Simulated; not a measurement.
# Sc3NbO2: a trial structure relaxed, part 3 of 3

Where does this trial cell of Sc3NbO2 go when cell and atoms are let free?

DFT PBE, scalar-relativistic, plane waves, PAW.

## (4) Full relaxation

The end of the coarse run is made exact in the group found at a tolerance of 0.06 Å and reduced to its primitive cell.

input.yaml reads:

```yaml
crystal:
  lattice:
    - [5.4822873731, 0.0, 0.0]
    - [-2.7411436866, 4.747800136, 0.0]
    - [0.0, 0.0, 7.7152726465]
  atoms:
    - { symbol: Sc, position: [0.3333333333, 0.6666666667, 0.5] }
    - { symbol: Sc, position: [0.6666666667, 0.3333333333, 0.5] }
    - { symbol: Sc, position: [0.0, 0.0, 0.5] }
    - { symbol: Nb, position: [0.0, 0.0, 0.0] }
    - { symbol: O, position: [0.0, 0.0, 0.75577357] }
    - { symbol: O, position: [0.0, 0.0, 0.24422643] }
basis:
  ecutwfc: 420
kpoints:
  mp_grid: { grid: [12, 12, 6] }
hamiltonian:
  xc: pbe
scf:
  occupations: { method: gaussian, width: 0.1 }
output:
  forces: true
  stress: true
  eigenvalues: true
relax:
  adjacent_minimum: "off"
  f_tol: 0.01
  max_steps: 80
  cell: { stress_tol: 0.05 }
```

The run is started by

```sh
$ dft run input.yaml --threads 1 --pin off --max-ram 2560MiB --backend cpu --events-out ev --progress --plain --runs-dir out
```

The program printed:

```text
Warning: RAYON_NUM_THREADS=1 ignored (pool sized by the plan → 1); use --threads N
Engine: dft, x86_64-unknown-linux-gnu
Pseudopotentials: kind: paw
Pseudopotential: Sc, paw, valence charge 11, recommended cutoff 420 eV (normal), Sc.paw
Pseudopotential: Nb, paw, valence charge 13, recommended cutoff 420 eV (normal), Nb.paw
Pseudopotential: O, paw, valence charge 6, recommended cutoff 420 eV (normal), O.paw
Functional definition: PBE
  parameter kappa = 0.804
  parameter beta = 0.06672455060314922
  exchange = pbe_x(kappa = kappa, mu = beta*pi^2/3)
  correlation = pbe_c(beta = beta)
Crystal: 6 atoms, lattice volume = 200.819 Å³
Basis set: ecut = 420 eV, 3919 PW (Γ), exchange–correlation on 80×80×108 points (8 copies of the dense FFT grid, shifted against one another)
Bands: 35, of which v1, the nominal top of the filled ones, is band 29 counted from 1 (28 counted from 0)
Symmetry: 24 space group operations
Space group: P6/mmm (ITA 191), of the structure as read, at distance tolerance 5.9e-5 Å
k-points: 76 of 864
Non-local potential: Sc, projectors of the file, l = 0: 3, l = 1: 2, l = 2: 3, l = 3: 1
Non-local potential: Nb, projectors of the file, l = 0: 3, l = 1: 2, l = 2: 2, l = 3: 1
Non-local potential: O, projectors of the file, l = 0: 2, l = 1: 2, l = 2: 1
PAW form: soft (Blöchl's): semilocal exchange-correlation on the pseudo side does not see the compensation charge
PAW one-centre angular grid: Sc, 590 points (default); XC on 64 Gauss nodes
PAW one-centre angular grid: Nb, 590 points (default); XC on 64 Gauss nodes
PAW one-centre angular grid: O, 110 points (default); XC on 64 Gauss nodes
Initial density: superposition of atomic densities (neutral atoms: chi_scale 0, normalization atom), corrected by the library's trained network
Initial wavefunctions: pseudopotential atomic-orbital guess
Functional: x = pbe(κ = 0.804, μ = 0.2195149727645171), c = pbe(β = 0.06672455060314922)
SCF iter   1: F=—  HF=-12090.784384 eV  |F-HF|=—  |Δ(HF+E_count)|=         —  Δρ=4.69e-2  dr2=2.05e1  ethr=1.77e-3  ⟨swp⟩=5.8  Hψ=9868  notcnv=0
preconditioner: auto → LDOS  [metal: Δε(μ)=0.011 eV  Ē_g=3.462 eV  σ=0.100 eV  W_gap=0.06  n_scr=34 (ndim 8)  ℏωp=12.3 eV  f_vac=0.189  D(μ)=8.15/eV (n_scr^D=60)  β→1.0]
SCF iter   2: F=—  HF=-12090.447488 eV  |F-HF|=—  |Δ(HF+E_count)|=   3.37e-1  Δρ=4.35e-2  dr2=1.56e1  ethr=1.77e-3  ⟨swp⟩=2.9  Hψ=4695  notcnv=0  defer=38
SCF iter   3: F=—  HF=-12090.089356 eV  |F-HF|=—  |Δ(HF+E_count)|=   3.58e-1  Δρ=8.90e-3  dr2=5.62e-1  ethr=1.77e-3  ⟨swp⟩=2.3  Hψ=4152  notcnv=0  defer=13
SCF iter   4: F=—  HF=-12090.083363 eV  |F-HF|=—  |Δ(HF+E_count)|=   5.99e-3  Δρ=2.33e-3  dr2=6.16e-2  ethr=9.68e-4  ⟨swp⟩=1.3  Hψ=2845  notcnv=0  defer=8
SCF iter   5: F=—  HF=-12090.084556 eV  |F-HF|=—  |Δ(HF+E_count)|=   1.19e-3  Δρ=3.06e-3  dr2=7.97e-2  ethr=1.06e-4  ⟨swp⟩=1.4  Hψ=2749  notcnv=0  defer=3
SCF iter   6: F=—  HF=-12090.083719 eV  |F-HF|=—  |Δ(HF+E_count)|=   8.37e-4  Δρ=2.02e-3  dr2=3.47e-2  ethr=1.06e-4  ⟨swp⟩=1.0  Hψ=2723  notcnv=0  defer=2
SCF iter   7: F=—  HF=-12090.083093 eV  |F-HF|=—  |Δ(HF+E_count)|=   6.26e-4  Δρ=5.29e-4  dr2=2.34e-3  ethr=5.99e-5  ⟨swp⟩=1.0  Hψ=2686  notcnv=0
SCF iter   8: F=—  HF=-12090.083058 eV  |F-HF|=—  |Δ(HF+E_count)|=   3.51e-5  Δρ=6.85e-5  dr2=2.44e-5  ethr=4.04e-6  ⟨swp⟩=1.1  Hψ=2680  notcnv=0
SCF iter   9: F=—  HF=-12090.082756 eV  |F-HF|=—  |Δ(HF+E_count)|=   3.01e-4  Δρ=2.14e-5  dr2=8.89e-7  ethr=4.21e-8  ⟨swp⟩=2.3  Hψ=4655  notcnv=0
SCF iter  10: F=—  HF=-12090.082757 eV  |F-HF|=—  |Δ(HF+E_count)|=   5.15e-7  Δρ=7.94e-6  dr2=1.52e-7  ethr=1.53e-9  ⟨swp⟩=2.1  Hψ=3527  notcnv=0
SCF iter  11: F=-12090.082757 eV  HF=-12090.082757 eV  |F-HF|=2.74e-8  |Δ(HF+E_count)|=   3.35e-8  Δρ=3.59e-6  dr2=3.86e-8  ethr=1.72e-10  ⟨swp⟩=5.9  Hψ=8968  notcnv=0
SCF 1 converged in 11 iterations: F = -12090.082757 eV  dr2 = 3.86e-8
relax step   1: F+E_penalty+E_count = -12090.08275701 eV  Δ(F+E_penalty+E_count) = +0.000e0 eV  max|allowed force component| = 5.133e-3 eV/Å  Δτ_max = 0.0000 Å  P = +0.055 GPa  Ω = 200.819 Å³  (11 SCF iters, dr2 threshold 1.00e-7 eV, accepted)
Crystal: 6 atoms, lattice volume = 201.188 Å³
Basis set: ecut = 420 eV, 3931 PW (Γ), exchange–correlation on 80×80×108 points (8 copies of the dense FFT grid, shifted against one another)
Initial density: handed on by an earlier stage of this run
Initial wavefunctions: those handed on with the density
iter 1 solved again at ethr=2.95e-5 eV; its pass at ethr=3.10e-3 eV (dr2=1.71e-2 eV) is discarded
SCF iter   1: F=—  HF=-12090.083197 eV  |F-HF|=—  |Δ(HF+E_count)|=         —  Δρ=1.30e-3  dr2=1.71e-2  ethr=2.95e-5  ⟨swp⟩=1.0  Hψ=10553  notcnv=0
preconditioner: auto → LDOS  [metal: Δε(μ)=0.002 eV  Ē_g=3.387 eV  σ=0.100 eV  W_gap=0.01  n_scr=34 (ndim 8)  ℏωp=12.3 eV  f_vac=0.163  D(μ)=16.16/eV (n_scr^D=182)  β→1.0]
SCF iter   2: F=—  HF=-12090.082841 eV  |F-HF|=—  |Δ(HF+E_count)|=   3.55e-4  Δρ=1.78e-4  dr2=1.55e-4  ethr=2.95e-5  ⟨swp⟩=1.0  Hψ=2660  notcnv=0
SCF iter   3: F=—  HF=-12090.082857 eV  |F-HF|=—  |Δ(HF+E_count)|=   1.59e-5  Δρ=1.01e-4  dr2=1.92e-5  ethr=2.67e-7  ⟨swp⟩=2.0  Hψ=3452  notcnv=0
SCF iter   4: F=—  HF=-12090.082332 eV  |F-HF|=—  |Δ(HF+E_count)|=   5.26e-4  Δρ=3.26e-5  dr2=1.83e-6  ethr=3.32e-8  ⟨swp⟩=2.0  Hψ=4570  notcnv=0
SCF iter   5: F=—  HF=-12090.082541 eV  |F-HF|=—  |Δ(HF+E_count)|=   2.10e-4  Δρ=8.82e-6  dr2=2.92e-7  ethr=3.16e-9  ⟨swp⟩=2.0  Hψ=3579  notcnv=0
SCF iter   6: F=—  HF=-12090.082542 eV  |F-HF|=—  |Δ(HF+E_count)|=   7.30e-8  Δρ=3.63e-6  dr2=7.69e-8  ethr=5.03e-10  ⟨swp⟩=2.0  Hψ=3478  notcnv=0
SCF iter   7: F=-12090.082542 eV  HF=-12090.082542 eV  |F-HF|=7.64e-11  |Δ(HF+E_count)|=   7.55e-9  Δρ=9.94e-7  dr2=2.90e-9  ethr=1.41e-11  ⟨swp⟩=3.8  Hψ=9074  notcnv=0
SCF 2 converged in 7 iterations: F = -12090.082542 eV  dr2 = 2.90e-9
relax step   2: F+E_penalty+E_count = -12090.08254157 eV  Δ(F+E_penalty+E_count) = +2.154e-4 eV  max|allowed force component| = 5.003e-3 eV/Å  Δτ_max = 0.0001 Å  P = +0.007 GPa  Ω = 201.188 Å³  energy of the carried Pulay correction = -2.887e-4 eV  (7 SCF iters, dr2 threshold 8.18e-9 eV, accepted)
Initial wavefunctions: pseudopotential atomic-orbital guess (no wavefunctions were taken with the density)
iter 1 solved again at ethr=3.34e-6 eV; its pass at ethr=3.10e-3 eV (dr2=1.94e-3 eV) is discarded
SCF iter   1: F=—  HF=-12090.083133 eV  |F-HF|=—  |Δ(HF+E_count)|=         —  Δρ=2.06e-5  dr2=4.79e-7  ethr=3.34e-6  ⟨swp⟩=3.4  Hψ=16240  notcnv=0
eigensolver tolerance schedule: the retry pair's looser diagonalisation over-reported the residual by 4039.32 of it (diagonalisation noise at an unbounded share of the residual, at the tolerance the schedule requests for it); recorded, not acted on — ethr = c·dr2/N_el stays at c = 1.0e-1
preconditioner: auto → LDOS  [metal: Δε(μ)=0.006 eV  Ē_g=3.379 eV  σ=0.100 eV  W_gap=0.03  n_scr=34 (ndim 8)  ℏωp=12.3 eV  f_vac=0.162  D(μ)=16.49/eV (n_scr^D=182)  β→1.0]
SCF iter   2: F=—  HF=-12090.082842 eV  |F-HF|=—  |Δ(HF+E_count)|=   2.91e-4  Δρ=1.58e-5  dr2=6.21e-7  ethr=8.26e-10  ⟨swp⟩=3.4  Hψ=6171  notcnv=0
SCF iter   3: F=—  HF=-12090.082842 eV  |F-HF|=—  |Δ(HF+E_count)|=   1.68e-8  Δρ=6.18e-6  dr2=1.16e-7  ethr=8.26e-10  ⟨swp⟩=2.0  Hψ=3125  notcnv=0
SCF iter   4: F=—  HF=-12090.082842 eV  |F-HF|=—  |Δ(HF+E_count)|=   3.46e-9  Δρ=4.19e-6  dr2=3.64e-8  ethr=2.00e-10  ⟨swp⟩=1.3  Hψ=2696  notcnv=0
SCF iter   5: F=—  HF=-12090.082842 eV  |F-HF|=—  |Δ(HF+E_count)|=   5.90e-9  Δρ=4.54e-7  dr2=6.93e-10  ethr=6.28e-11  ⟨swp⟩=2.0  Hψ=3116  notcnv=0
SCF iter   6: F=-12090.082842 eV  HF=-12090.082842 eV  |F-HF|=7.28e-12  |Δ(HF+E_count)|=  7.28e-12  Δρ=1.35e-7  dr2=3.95e-11  ethr=1.00e-12  ⟨swp⟩=3.8  Hψ=11086  notcnv=0
SCF 3 converged in 6 iterations: F = -12090.082842 eV  dr2 = 3.95e-11
relax step   3: F+E_penalty+E_count = -12090.08284190 eV  Δ(F+E_penalty+E_count) = -3.003e-4 eV  max|allowed force component| = 4.995e-3 eV/Å  Δτ_max = 0.0000 Å  P = +0.010 GPa  Ω = 201.188 Å³  stress off target by 1.17e-2 GPa  SCF on the basis re-selected at this cell (its energy is not comparable with the rows above)  (6 SCF iters)
basis re-selected at this cell: Δ(F+E_penalty+E_count) = -3.003e-4 eV, ΔP = +0.002 GPa vs the last step (what re-selecting the basis moved, of the pressure what is left beyond the Pulay correction that the steps carried, after the strain that the cell walked since its last selection, with what the two solves' SCF thresholds leave and, on support functions, any second-order correction that the steps lacked; it is no measure of the basis error at this ecutwfc). This SCF's stress stands 1.17e-2 GPa from its target on what of the cell is left free (relax.cell.stress_tol is 5.00e-2 GPa) and its largest allowed force component is 4.99e-3 eV/Å (relax.f_tol is 1.00e-2 eV/Å): within both
SCF converged after 6 iterations
Free energy (F): -12090.082842 eV
Harris-Foulkes:  -12090.082842 eV  (|F-HF|=7.28e-12)
Internal energy: -12090.000372 eV  (E = F + TS)
E sigma→0 (E₀):  -12090.041607 eV
Entropy (-TS):   -0.082470 eV (-13.745 meV/atom)
Fermi energy:    4.377230 eV
--- Per-component energies (eV) ---
  E_band       = -1009.249150
  E_kinetic    = 1517.384960
  E_local      = -6852.631348  (includes V_loc(G=0)·N_el)
  E_nonlocal   = 468.778614
  E_hartree    = 2580.784361
  E_xc         = -627.476681
  E_vxc        = -776.876448  (∫ρ·V_xc dr)
  E_paw        = -6256.270440  (= ΣΔE_a)
  E_vpaw       = -527.478800  (= ΣTr[D̂ρ^β])
  E_aug_tail   = 0.004862  (compensation charges beyond the density's cutoff)
  E_ewald      = -2920.574698
  E_smearing   = -0.082470  (= −TS)
  E_closure    = 0.000000  (closes the sum)
  Σ components = -12090.082842   (vs F -12090.082842, Δ=0.00e0)
--- Forces (eV/Å), atoms counted from 1 ---
  atom   1  Sc     0.00000000     0.00000000    -0.00000000
  atom   2  Sc    -0.00000000    -0.00000000     0.00000000
  atom   3  Sc     0.00000000     0.00000000     0.00000000
  atom   4  Nb    -0.00000000    -0.00000000     0.00000000
  atom   5  O     -0.00000000     0.00000000     0.00499465
  atom   6  O      0.00000000    -0.00000000    -0.00499465
  max |Σ_I F_I| component: 2.17e-18 eV/Å
--- Stress (GPa, compression-positive) ---
        0.011714       0.000000      -0.000000
       -0.000000       0.011714       0.000000
       -0.000000      -0.000000       0.006339
  P = ⅓ Tr σ = 0.0099 GPa (0.099 kbar)
--- Band table (eV; the first three rows and the last of 76) ---
  k-point 0: bands = ["-51.6734", "-46.0837", "-46.0414", "-44.9431", "-28.2828", "-27.6094", "-27.6094", "-25.0200", "-24.9781", "-24.6326", "-24.6326", "-24.4711", "-24.4711", "-23.7605", "-23.6351", "-23.6351", "-14.7373", "-13.2638", "-2.3974", "-0.5758", "-0.5758", "0.4435", "0.4435", "0.6981", "1.1918", "3.1945", "4.2194", "4.2194", "4.5677", "4.5677", "4.6530", "4.6530", "4.7113", "4.7113", "5.1776"]
  k-point 1: bands = ["-51.6734", "-46.0838", "-46.0414", "-44.9431", "-28.2824", "-27.6094", "-27.6094", "-25.0201", "-24.9780", "-24.6326", "-24.6326", "-24.4711", "-24.4711", "-23.7629", "-23.6351", "-23.6351", "-14.6615", "-13.3610", "-2.2057", "-0.5395", "-0.5395", "0.3853", "0.3853", "0.6777", "0.9591", "3.1592", "4.2283", "4.2283", "4.5238", "4.5238", "4.5937", "4.5937", "4.7487", "4.7487", "4.8579"]
  k-point 2: bands = ["-51.6734", "-46.0837", "-46.0414", "-44.9431", "-28.2815", "-27.6094", "-27.6094", "-25.0201", "-24.9780", "-24.6326", "-24.6326", "-24.4711", "-24.4711", "-23.7676", "-23.6351", "-23.6351", "-14.4638", "-13.6005", "-1.7035", "-0.4513", "-0.4513", "0.2333", "0.2544", "0.2544", "0.7955", "3.0791", "4.2507", "4.2507", "4.4566", "4.4566", "4.5196", "4.5196", "4.6741", "4.7983", "4.7983"]
  k-point 75: bands = ["-51.6734", "-46.0623", "-46.0623", "-44.9440", "-28.2811", "-27.6096", "-27.6096", "-24.9987", "-24.9987", "-24.6551", "-24.5563", "-24.5563", "-24.4278", "-23.7708", "-23.6414", "-23.6414", "-14.3054", "-13.7760", "-1.2773", "-0.4986", "-0.4986", "-0.1662", "0.0629", "0.0629", "2.8049", "2.8049", "3.0518", "4.1926", "4.3466", "4.3466", "4.7043", "4.9287", "4.9287", "4.9823", "4.9972"]
--- Relaxed structure (2 steps of the walk, 2 accepted, 1 SCFs on fresh bases) ---
  F+E_penalty+E_count = -12090.08284190 eV   max|allowed force component| = 4.995e-3 eV/Å   (the final SCF, on the basis selected at the relaxed cell)
  cell:  # Å, volume = 201.1876 Å³
    - [5.486858194689614, 2.8891455987259296e-11, -5.334755406409029e-31]
    - [-2.743429097369828, 4.7517585835495835, -8.77897917429505e-20]
    - [4.22900967570525e-34, -1.4266021304184326e-19, 7.716549901728487]
  atoms:
    - { symbol: Sc, position: [0.3333333333333333, 0.6666666666666667, 0.5] }
    - { symbol: Sc, position: [0.6666666666666667, 0.3333333333333333, 0.5] }
    - { symbol: Sc, position: [1.504632769052528e-36, 0.0, 0.5] }
    - { symbol: Nb, position: [1.4603550407312062e-36, 2.3108134911857205e-36, -5.8552811533786605e-22] }
    - { symbol: O, position: [-2.458987684526507e-22, -4.917975369008146e-22, 0.7557899256768161] }
    - { symbol: O, position: [2.4589876845265447e-22, 4.917975369008191e-22, 0.24421007432318378] }
```

It took 1.9 min on 1 thread of Intel Xeon at 2.70GHz, shared host; peak memory 0.75 GiB.

Relaxation path:

```
step  E - E(step 1) (eV/cell)  largest force component (eV/Å)  pressure (GPa)  volume (Å³)
   1                   0.0000                          0.0051            0.05       200.82
   2                   0.0002                          0.0050            0.01       201.19
   3                  -0.0001                          0.0050            0.01       201.19
```

Step 1 is the start. Step 3 repeats the geometry before it on a plane-wave basis chosen anew for that cell, so its energy need not be comparable with the rows above.

|  | before | after | change |
| --- | --- | --- | --- |
| a (Å) | 5.482 | 5.487 | +0.1 % |
| b (Å) | 5.482 | 5.487 | +0.1 % |
| c (Å) | 7.715 | 7.717 | 0.0 % |
| volume (Å³/atom) | 33.47 | 33.53 | +0.2 % |
| shortest distance (Å) | 1.884 | 1.884 | 0.0 % |
| space group (0.01 Å) | P6/mmm | P6/mmm | same |

Forces and stress were held to the start's 24 operations: a distortion of lower symmetry was not tested.

## (5) Summary of results

The summary covers parts 1 to 3. Changes of volume or cell count from the first structure of part 1.

| quantity | value |
| --- | --- |
| symmetry at the end (tolerance 0.05 Å) | space group P6/mmm (No. 191) |
| conventional cell | a = 5.487 Å, b = 5.487 Å, c = 7.717 Å, α = 90.00°, β = 90.00°, γ = 120.00° |
| volume | 33.53 Å³/atom |
| energy over the elements (uncorrected; H, N, O, F and Cl as molecules) | -0.06 eV/atom |
| gap on the mesh | none (metal) |

What this shows: The space group P6/mmm (No. 191) is kept, and the volume per atom grows by 97.2 % from the first guess. It lies below the elements, which doesn't yet make it stable: competing phases were not computed in this session. No finished test with a distortion of lower symmetry is shown, so the end may be a saddle point. Some metallic runs here have no spin polarisation while others do, so their energies compare only roughly. Other magnetic orders were not searched.
